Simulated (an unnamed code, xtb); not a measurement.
**Isomers of C2H10NPSi2, a sample narrowed down**

Which of a sample of isomers of C2H10NPSi2 is the most stable in the gas at 298.15 K, and what are its properties? The sample is small against all isomers, and the most stable one of this formula need not be in it.

The funnel: GFN2-xTB relaxations, single points with a density functional, relaxations at PBE0-D3(BJ)/def2-SVP, harmonic vibrations (at GFN2-xTB), and a last energy at a higher level. All values are calculated.

**1. Possible bonding patterns**

Isomers were taken from a list of plausible structures; this is a sample, not all of them. That gives 5 candidates.

```
label                    SMILES     spin
 c247     C/C=P/N([SiH3])[SiH3]  singlet
 c257  N[Si@@H]1CC[SiH2][P@@H]1  singlet
 c633       P[Si@@H]1CC[SiH2]N1  singlet
 c784         C=C[SiH2]N[SiH2]P  singlet
 c796        N[Si]1(P)C[SiH2]C1  singlet
```

Candidates are built by distance geometry, with a force field where one applies, in up to four conformers (letters a to d).

**2. Search with GFN2-xTB**

All 16 starts are relaxed the same way. One of them, c796c (taken from a list of plausible isomers, embedded by distance geometry and MMFF94), in full:

start.xyz

```xyz
16
c796c
C     -2.651901    -0.830000     0.327492
C     -0.642422     0.735493     1.206111
N     -0.121598    -2.254068     1.189360
P      0.141787    -0.940865    -1.614499
Si    -0.783526    -0.878512     0.347268
Si    -2.456165     0.441010     1.694631
H      0.896080    -2.233705     1.127694
H     -0.322980    -2.168054     2.170740
H     -0.350316     0.346132    -2.076862
H      1.349939    -0.471712    -1.287001
H     -3.143069    -1.752942     0.622922
H     -3.100077    -0.414883    -0.561435
H     -3.309947     1.678795     1.506250
H     -2.581082    -0.134023     3.121779
H     -0.568405     1.592758     0.607035
H      0.044497     0.810305     2.058085
```

On the command line:

```bash
$ xtb start.xyz --gfn 2 --opt
```

Output, shortened:

```text
* xtb version 6.7.1
[...]
          :  # basis functions                  52          :
[...]
          :  # electrons                        36          :
[...]
          :  Hamiltonian                  GFN2-xTB          :
[...]
          :  net charge                          0          :
          :  unpaired electrons                  0          :
[...]
   *** convergence criteria satisfied after 16 iterations ***
[...]
   *** GEOMETRY OPTIMIZATION CONVERGED AFTER 24 ITERATIONS ***
[...]
   *** convergence criteria satisfied after 3 iterations ***
[...]
         ::                     SUMMARY                     ::
         :::::::::::::::::::::::::::::::::::::::::::::::::::::
         :: total energy             -18.245800159208 Eh    ::
         :: gradient norm              0.000673870895 Eh/a0 ::
         :: HOMO-LUMO gap              4.328916660159 eV    ::
         ::.................................................::
         :: SCC energy               -18.456121321785 Eh    ::
         :: -> isotropic ES            0.044239408335 Eh    ::
         :: -> anisotropic ES          0.005145018263 Eh    ::
         :: -> anisotropic XC          0.006813411424 Eh    ::
         :: -> dispersion             -0.013247249390 Eh    ::
         :: repulsion energy           0.210321162577 Eh    ::
         :: add. restraining           0.000000000000 Eh    ::
         :: total charge               0.000000000000 e     ::
         :::::::::::::::::::::::::::::::::::::::::::::::::::::
[...]
        18        2.0000           -0.3610579              -9.8249 (HOMO)
        19                         -0.2019732              -5.4960 (LUMO)
[...]
     #   Z          covCN         q      C6AA      α(0)
     1   6 C        3.594    -0.268    26.741     7.488
     2   6 C        3.590    -0.267    26.745     7.495
     3   7 N        2.541    -0.405    30.534     8.206
     4  15 P        2.882    -0.275   173.167    23.646
     5  14 Si       3.991     0.516    96.305    18.766
     6  14 Si       4.085     0.457    97.733    18.904
     7   1 H        0.861     0.161     1.327     1.804
     8   1 H        0.861     0.158     1.349     1.820
     9   1 H        0.977     0.027     2.623     2.531
    10   1 H        0.977     0.024     2.660     2.549
    11   1 H        0.925     0.017     2.782     2.608
    12   1 H        0.925     0.016     2.792     2.613
    13   1 H        0.918    -0.097     5.445     3.650
    14   1 H        0.918    -0.101     5.616     3.706
[...]
     #   Z sym  total        # sym  WBO       # sym  WBO       # sym  WBO
 ---------------------------------------------------------------------------
     1   6 C    3.967 --    11 H    0.988    12 H    0.987     6 Si   0.919
                             5 Si   0.849
     2   6 C    3.966 --    15 H    0.985    16 H    0.985     6 Si   0.896
                             5 Si   0.859
     3   7 N    3.211 --     5 Si   1.134     8 H    0.967     7 H    0.962
     4  15 P    3.025 --     9 H    0.986    10 H    0.984     5 Si   0.866
     5  14 Si   3.741 --     3 N    1.134     4 P    0.866     2 C    0.859
                             1 C    0.849
     6  14 Si   3.597 --     1 C    0.919     2 C    0.896    13 H    0.883
                            14 H    0.880
     7   1 H    0.974 --     3 N    0.962
     8   1 H    0.975 --     3 N    0.967
     9   1 H    0.999 --     4 P    0.986
[...]
molecular dipole:
                 x           y           z       tot (Debye)
 q only:       -0.085       0.026       0.885
   full:        0.156       0.232       0.948       2.513
molecular quadrupole (traceless):
[...]
          | TOTAL ENERGY              -18.245800159208 Eh   |
          | GRADIENT NORM               0.000673870895 Eh/α |
          | HOMO-LUMO GAP               4.328916660159 eV   |
           -------------------------------------------------
[...]
```

Hardware: 4 threads of Intel Xeon Platinum 8488C (Sapphire Rapids), shared host.

**3. Distinct minima at GFN2-xTB**

16 of the 16 relaxations converged; 1 ended on a minimum already found. 15 distinct structures remain:

```
label  start              SMILES after     spin  energy (kcal/mol)
c633c  drawn       P[Si@@H]1CC[SiH2]N1  singlet                0.0
c633b  drawn       P[Si@@H]1CC[SiH2]N1  singlet                0.6
c247b  drawn     C/C=P/N([SiH3])[SiH3]  singlet                4.4
c247a  drawn     C/C=P/N([SiH3])[SiH3]  singlet                5.0
c257a  drawn  N[Si@@H]1CC[SiH2][P@@H]1  singlet               14.3
c257b  drawn  N[Si@@H]1CC[SiH2][P@@H]1  singlet               15.5
c257d  drawn  N[Si@@H]1CC[SiH2][P@@H]1  singlet               15.5
c257c  drawn  N[Si@@H]1CC[SiH2][P@@H]1  singlet               15.9
c784c  drawn         C=C[SiH2]N[SiH2]P  singlet               21.1
c784d  drawn         C=C[SiH2]N[SiH2]P  singlet               22.7
c784a  drawn         C=C[SiH2]N[SiH2]P  singlet               23.0
c784b  drawn         C=C[SiH2]N[SiH2]P  singlet               23.1
c796c  drawn        N[Si]1(P)C[SiH2]C1  singlet               40.8
c796a  drawn        N[Si]1(P)C[SiH2]C1  singlet               41.7
c796b  drawn        N[Si]1(P)C[SiH2]C1  singlet               42.1
```

**4. Screening with a density functional**

A choice of the minima (the low ones first, two conformers of a pattern at most, up to a cap) and the lowest that fell apart get a single point at r2SCAN-D4/def2-SVP on the tight-binding geometry, and one at HF/STO-3G for comparison. The lowest singlets are also tried as triplets at the same geometry (label ending in t). Within 30 kcal/mol but not screened: c257d, c257c, c784a, c784b. The first, c633c:

input.yaml

```yaml
crystal:
  periodic: [false, false, false]
  atoms:
    - {symbol: C, position_ang: [1.235906, 0.897661, -1.472684]}
    - {symbol: C, position_ang: [1.956011, 1.430900, -0.231412]}
    - {symbol: "N", position_ang: [-0.451490, 0.504041, 0.620669]}
    - {symbol: P, position_ang: [-1.916233, -0.753868, -1.987625]}
    - {symbol: Si, position_ang: [-0.627394, 0.837313, -1.069350]}
    - {symbol: Si, position_ang: [1.113533, 0.738449, 1.325985]}
    - {symbol: H, position_ang: [-1.830353, -0.225846, -3.261750]}
    - {symbol: H, position_ang: [-0.889932, -1.649226, -2.231157]}
    - {symbol: H, position_ang: [-1.280765, 2.139815, -1.303138]}
    - {symbol: H, position_ang: [1.596565, -0.109547, -1.692530]}
    - {symbol: H, position_ang: [1.465209, 1.510606, -2.345587]}
    - {symbol: H, position_ang: [1.876681, 2.518938, -0.219412]}
    - {symbol: H, position_ang: [3.020326, 1.199116, -0.278753]}
    - {symbol: H, position_ang: [1.043020, 1.709124, 2.419914]}
    - {symbol: H, position_ang: [1.678694, -0.537635, 1.777443]}
    - {symbol: H, position_ang: [-1.224242, 0.170492, 1.168998]}
basis:
  gaussian: {orbitals: def2-SVP}
hamiltonian: {xc: {name: r2SCAN}, dispersion: d4}
scf: {lower_state_search: "off"}
```

On the command line:

```bash
$ dft run input.yaml --threads 4 --pin off --max-ram 7830MiB --events-out events.jsonl --progress --plain --runs-dir runs
```

Output, shortened:

```text
Warning: RAYON_NUM_THREADS=4 ignored (pool sized by the plan → 4); use --threads N
Functional definition: r2SCAN
  name "r2SCAN"
[...]
1667 factors; their error is unknown
[...]
mean field -28757.82027420 eV, -1056.8304023260 hartree, gradient 9.2e-6 eV, S^2 0.000000; 0 other end points of the search recorded, 0 dependent functions left out
reference -28757.82028673 eV, -1056.8304027866 hartree; 36, 36 occupied and 110, 110 virtual orbitals, 1667 factors
Total energy: -28757.94450396 eV, -1056.8349676857 hartree
Checks for a lower state left out: stability, starts, cluster_reference, orbital_swaps, neighbouring_geometries, increment
```

It took 1.9 s on 4 threads of Intel Xeon Platinum 8488C (Sapphire Rapids), shared host; peak memory 0.22 GiB.

Relative energies in kcal/mol, each column from its lowest structure that stays in one piece:

```
 label                    SMILES     spin  GFN2-xTB  HF/STO-3G  r2SCAN-D4/def2-SVP
 c633c       P[Si@@H]1CC[SiH2]N1  singlet       0.0        0.0                 0.0
 c633b       P[Si@@H]1CC[SiH2]N1  singlet       0.6        0.2                 0.1
 c257b  N[Si@@H]1CC[SiH2][P@@H]1  singlet      15.5        6.0                 3.5
 c257a  N[Si@@H]1CC[SiH2][P@@H]1  singlet      14.3        6.9                 5.0
 c784d         C=C[SiH2]N[SiH2]P  singlet      22.7       52.3                29.6
 c784c         C=C[SiH2]N[SiH2]P  singlet      21.1       52.8                29.8
 c247b     C/C=P/N([SiH3])[SiH3]  singlet       4.4       66.3                39.3
 c247a     C/C=P/N([SiH3])[SiH3]  singlet       5.0       66.0                41.1
c257bt  N[Si@@H]1CC[SiH2][P@@H]1  triplet         –          –               116.7
c633ct       P[Si@@H]1CC[SiH2]N1  triplet         –          –               131.3
```

Measured from c633c, GFN2-xTB misplaces c247a by 36 kcal/mol against r2SCAN-D4/def2-SVP, so minima dropped on its energies alone could hide the lowest isomer.

**5. Third filter: density-functional geometries**

3 candidates are relaxed at PBE0-D3(BJ)/def2-SVP (chosen among the lowest in one piece, one conformer a pattern). The first, c633c:

input.yaml, as its differences from that of step 4:

```diff
@@ -5,3 +5,3 @@
     - {symbol: C, position_ang: [1.956011, 1.430900, -0.231412]}
-    - {symbol: "N", position_ang: [-0.451490, 0.504041, 0.620669]}
+    - {symbol: N, position_ang: [-0.451490, 0.504041, 0.620669]}
     - {symbol: P, position_ang: [-1.916233, -0.753868, -1.987625]}
@@ -20,4 +20,10 @@
 basis:
-  gaussian: {orbitals: def2-SVP}
-hamiltonian: {xc: {name: r2SCAN}, dispersion: d4}
-scf: {lower_state_search: "off"}
+  gaussian:
+    orbitals: def2-SVP
+hamiltonian:
+  xc: pbe0
+  dispersion: d3bj
+scf:
+  lower_state_search: off
+relax:
+  f_tol: 0.006
```

On the command line:

```bash
$ dft run input.yaml --threads 4 --pin off --max-ram 7830MiB --events-out events.jsonl --progress --plain --runs-dir runs
```

Output:

```text
Warning: RAYON_NUM_THREADS=4 ignored (pool sized by the plan → 4); use --threads N
The last accepted step is kept in runs//last_step.txt (removed where the run ends without a failure and the disk answers)
Functional definition: PBE0
  name "PBE0"
  parameter a = 0.25
  parameter kappa = 0.804
  parameter beta = 0.06672455060314922
  exchange = (1 - a)*pbe_x(kappa = kappa, mu = beta*pi^2/3) + a*exact_x
  correlation = pbe_c(beta = beta)
these checks for a lower state are left out or cut short: stability, starts, cluster_reference, orbital_swaps, neighbouring_geometries, increment
1555 factors; integrals over basis functions are off by at most 4.4e-4 eV
mean field evaluation 1: about -28737.6369 eV, gradient 6.7e1 eV
mean field evaluation 2: about -28725.8772 eV, gradient 9.4e1 eV
mean field evaluation 4: about -28747.5580 eV, gradient 4.4e0 eV
mean field evaluation 8: about -28747.6212 eV, gradient 3.8e-2 eV
mean field evaluation 16: about -28747.6212 eV, gradient 7.9e-6 eV
mean field -28747.62117031 eV, -1056.4555921713 hartree, gradient 7.9e-6 eV, S^2 0.000000; 0 other end points of the search recorded, 0 dependent functions left out
the calculation of the forces begins
reference -28747.62120258 eV, -1056.4555933574 hartree; 36, 36 occupied and 110, 110 virtual orbitals, 1555 factors
relax step   1: F+E_penalty+E_count = -28748.06002363 eV  Δ(F+E_penalty+E_count) = +0.000e0 eV  max|allowed force component| = 1.025e0 eV/Å  Δτ_max = 0.0000 Å  (14 SCF iters, accepted)
these checks for a lower state are left out or cut short: stability, starts, cluster_reference, orbital_swaps, neighbouring_geometries, increment
1555 factors; integrals over basis functions are off by at most 4.2e-4 eV
mean field -28747.75724332 eV, -1056.4605927622 hartree, gradient 1.6e-6 eV, S^2 0.000000; 0 other end points of the search recorded, 0 dependent functions left out
the calculation of the forces begins
reference -28747.75727590 eV, -1056.4605939597 hartree; 36, 36 occupied and 110, 110 virtual orbitals, 1555 factors
relax step   2: F+E_penalty+E_count = -28748.19293798 eV  Δ(F+E_penalty+E_count) = -1.329e-1 eV  max|allowed force component| = 4.651e-1 eV/Å  Δτ_max = 0.0956 Å  (18 SCF iters, accepted)
these checks for a lower state are left out or cut short: stability, starts, cluster_reference, orbital_swaps, neighbouring_geometries, increment
1555 factors; integrals over basis functions are off by at most 4.4e-4 eV
mean field -28747.77304855 eV, -1056.4611735940 hartree, gradient 3.0e-6 eV, S^2 0.000000; 0 other end points of the search recorded, 0 dependent functions left out
the calculation of the forces begins
reference -28747.77308119 eV, -1056.4611747934 hartree; 36, 36 occupied and 110, 110 virtual orbitals, 1555 factors
relax step   3: F+E_penalty+E_count = -28748.20956263 eV  Δ(F+E_penalty+E_count) = -1.662e-2 eV  max|allowed force component| = 1.586e-1 eV/Å  Δτ_max = 0.0896 Å  (17 SCF iters, accepted)
[... from here on, the SCF cycles and remarks between the steps are left out ...]
relax step   4: F+E_penalty+E_count = -28748.21672122 eV  Δ(F+E_penalty+E_count) = -7.159e-3 eV  max|allowed force component| = 1.170e-1 eV/Å  Δτ_max = 0.0619 Å  (17 SCF iters, accepted)
relax step   5: F+E_penalty+E_count = -28748.21974461 eV  Δ(F+E_penalty+E_count) = -3.023e-3 eV  max|allowed force component| = 6.186e-2 eV/Å  Δτ_max = 0.0417 Å  (18 SCF iters, accepted)
relax step   6: F+E_penalty+E_count = -28748.22116365 eV  Δ(F+E_penalty+E_count) = -1.419e-3 eV  max|allowed force component| = 1.468e-2 eV/Å  Δτ_max = 0.0279 Å  (19 SCF iters, accepted)
relax step   7: F+E_penalty+E_count = -28748.22150863 eV  Δ(F+E_penalty+E_count) = -3.450e-4 eV  max|allowed force component| = 1.841e-2 eV/Å  Δτ_max = 0.0257 Å  (19 SCF iters, accepted)
relax step   8: F+E_penalty+E_count = -28748.22164721 eV  Δ(F+E_penalty+E_count) = -1.386e-4 eV  max|allowed force component| = 1.182e-2 eV/Å  Δτ_max = 0.0192 Å  (13 SCF iters, accepted)
relax step   9: F+E_penalty+E_count = -28748.22172630 eV  Δ(F+E_penalty+E_count) = -7.909e-5 eV  max|allowed force component| = 1.355e-2 eV/Å  Δτ_max = 0.0214 Å  (13 SCF iters, accepted)
relax step  10: F+E_penalty+E_count = -28748.22174476 eV  Δ(F+E_penalty+E_count) = -1.846e-5 eV  max|allowed force component| = 1.328e-2 eV/Å  Δτ_max = 0.0169 Å  (13 SCF iters, accepted)
relax step  11: F+E_penalty+E_count = -28748.22177588 eV  Δ(F+E_penalty+E_count) = -3.112e-5 eV  max|allowed force component| = 7.202e-3 eV/Å  Δτ_max = 0.0068 Å  (13 SCF iters, accepted)
relax step  12: F+E_penalty+E_count = -28748.22177314 eV  Δ(F+E_penalty+E_count) = +2.735e-6 eV  max|allowed force component| = 6.528e-3 eV/Å  Δτ_max = 0.0040 Å  (12 SCF iters, rejected (line search))
these checks for a lower state are left out or cut short: stability, starts, cluster_reference, orbital_swaps, neighbouring_geometries, increment
1555 factors; integrals over basis functions are off by at most 4.3e-4 eV
mean field -28747.78397945 eV, -1056.4615752969 hartree, gradient 2.1e-6 eV, S^2 0.000000; 0 other end points of the search recorded, 0 dependent functions left out
the calculation of the forces begins
reference -28747.78401193 eV, -1056.4615764904 hartree; 36, 36 occupied and 110, 110 virtual orbitals, 1555 factors
relax step  13: F+E_penalty+E_count = -28748.22178592 eV  Δ(F+E_penalty+E_count) = -1.004e-5 eV  max|allowed force component| = 1.617e-3 eV/Å  Δτ_max = 0.0020 Å  (12 SCF iters, accepted)
Total energy: -28748.22181840 eV, -1056.4776655815 hartree
Atom 0 at     1.187432     0.926224    -1.480293 Å, force    -0.000156     0.000458    -0.000183 eV/Å
Atom 1 at     1.951808     1.428721    -0.239638 Å, force     0.000613    -0.000054    -0.000540 eV/Å
Atom 2 at    -0.509670     0.568095     0.665539 Å, force     0.000588     0.000491     0.000299 eV/Å
Atom 3 at    -1.885455    -0.765360    -2.035907 Å, force     0.001117    -0.000029     0.000183 eV/Å
Atom 4 at    -0.656272     0.861183    -1.047458 Å, force     0.000990    -0.000144     0.000299 eV/Å
Atom 5 at     1.113155     0.703663     1.295406 Å, force    -0.001299     0.000477     0.000392 eV/Å
Atom 6 at    -1.642049    -0.263812    -3.352652 Å, force    -0.000106     0.000087     0.000299 eV/Å
Atom 7 at    -0.804850    -1.699547    -2.080158 Å, force    -0.000671     0.000094    -0.000073 eV/Å
Atom 8 at    -1.364944     2.142087    -1.380880 Å, force    -0.000324    -0.000650    -0.000155 eV/Å
Atom 9 at     1.499190    -0.102425    -1.731260 Å, force    -0.000510    -0.001028    -0.000640 eV/Å
Atom 10 at     1.386917     1.539721    -2.373866 Å, force     0.001157     0.000646    -0.000925 eV/Å
Atom 11 at     1.874659     2.527125    -0.163639 Å, force    -0.000121     0.000130     0.000528 eV/Å
Atom 12 at     3.027499     1.194148    -0.290572 Å, force    -0.001617    -0.000017    -0.000093 eV/Å
Atom 13 at     1.200528     1.604228     2.488372 Å, force     0.000108    -0.000149     0.000552 eV/Å
Atom 14 at     1.695836    -0.617487     1.702034 Å, force     0.000112    -0.000316    -0.000131 eV/Å
Atom 15 at    -1.308246     0.333766     1.244581 Å, force     0.000119     0.000005     0.000188 eV/Å
Dipole moment:     0.208938     0.073060    -0.029081 e Å
Checks for a lower state left out: stability, starts, cluster_reference, orbital_swaps, neighbouring_geometries, increment
```

Wall time 34 s (4 threads of Intel Xeon Platinum 8488C (Sapphire Rapids), shared host); peak memory 0.41 GiB.

Energy change by step (eV): 0.0000, -0.1329, -0.1495, -0.1567, -0.1597, -0.1611, -0.1615, -0.1616, -0.1617, -0.1617, -0.1618, -0.1617, -0.1618.

After the run. Bond lengths: C1–C2 1.541 Å, C1–Si5 1.895 Å, N3–Si5 1.744 Å, P4–Si5 2.266 Å, C2–Si6 1.894 Å, N3–Si6 1.746 Å, P4–H7 1.430 Å, P4–H8 1.429 Å, Si5–H9 1.501 Å, C1–H10 1.104 Å, C1–H11 1.102 Å, C2–H12 1.104 Å, C2–H13 1.102 Å, Si6–H14 1.497 Å, Si6–H15 1.500 Å, N3–H16 1.014 Å. Some angles: C1–C2–Si6 107.9°, C2–C1–Si5 108.0°, C1–Si5–N3 98.5°, C1–Si5–P4 116.9°, N3–Si5–P4 110.7°, Si5–N3–Si6 114.8°, C2–Si6–N3 98.6°, C1–C2–H12 110.2°, C1–C2–H13 112.2°, Si6–C2–H12 107.1°.

**6. Ranking at PBE0-D3(BJ)/def2-SVP**

```
label     spin  r2SCAN-D4/def2-SVP (kcal/mol)  PBE0-D3(BJ)/def2-SVP, relaxed (kcal/mol)     time
c633c  singlet                            0.0                                       0.0     34 s
c257b  singlet                            3.5                                       3.3     23 s
c784d  singlet                           29.6                                      30.1  2.4 min
```

c633c: Bond lengths: C1–C2 1.541 Å, C1–Si5 1.895 Å, N3–Si5 1.744 Å, P4–Si5 2.266 Å, C2–Si6 1.894 Å, N3–Si6 1.746 Å, P4–H7 1.430 Å, P4–H8 1.429 Å, Si5–H9 1.501 Å, C1–H10 1.104 Å, C1–H11 1.102 Å, C2–H12 1.104 Å, C2–H13 1.102 Å, Si6–H14 1.497 Å, Si6–H15 1.500 Å, N3–H16 1.014 Å. Some angles: C1–C2–Si6 107.9°, C2–C1–Si5 108.0°, C1–Si5–N3 98.5°, C1–Si5–P4 116.9°, N3–Si5–P4 110.7°, Si5–N3–Si6 114.8°, C2–Si6–N3 98.6°, C1–C2–H12 110.2°, C1–C2–H13 112.2°, Si6–C2–H12 107.1°.

c257b: Bond lengths: C1–C2 1.534 Å, C1–Si5 1.895 Å, N3–Si5 1.735 Å, P4–Si5 2.305 Å, C2–Si6 1.898 Å, P4–Si6 2.268 Å, N3–H7 1.015 Å, N3–H8 1.015 Å, Si5–H9 1.493 Å, C1–H10 1.103 Å, C1–H11 1.105 Å, C2–H12 1.103 Å, C2–H13 1.105 Å, Si6–H14 1.497 Å, Si6–H15 1.496 Å, P4–H16 1.431 Å. Some angles: C1–C2–Si6 108.5°, C2–C1–Si5 111.7°, C1–Si5–N3 110.4°, C1–Si5–P4 104.1°, N3–Si5–P4 115.1°, Si5–P4–Si6 89.4°, C2–Si6–P4 105.6°, C1–C2–H12 112.1°, C1–C2–H13 110.8°, Si6–C2–H12 110.9°.

c784d: Bond lengths: C1–C2 1.338 Å, C2–Si5 1.871 Å, N3–Si5 1.744 Å, N3–Si6 1.741 Å, P4–Si6 2.271 Å, C1–H7 1.096 Å, C1–H8 1.096 Å, C2–H9 1.099 Å, Si5–H10 1.494 Å, Si5–H11 1.497 Å, N3–H12 1.017 Å, Si6–H13 1.495 Å, Si6–H14 1.492 Å, P4–H15 1.430 Å, P4–H16 1.429 Å. Some angles: C1–C2–Si5 122.8°, C2–Si5–N3 111.8°, Si5–N3–Si6 128.5°, N3–Si6–P4 117.2°, C1–C2–H9 118.2°, Si5–C2–H9 118.9°, C2–C1–H7 121.2°, C2–C1–H8 122.4°, C2–Si5–H10 110.3°, C2–Si5–H11 108.8°.

(Continued in part 2 of 2.)
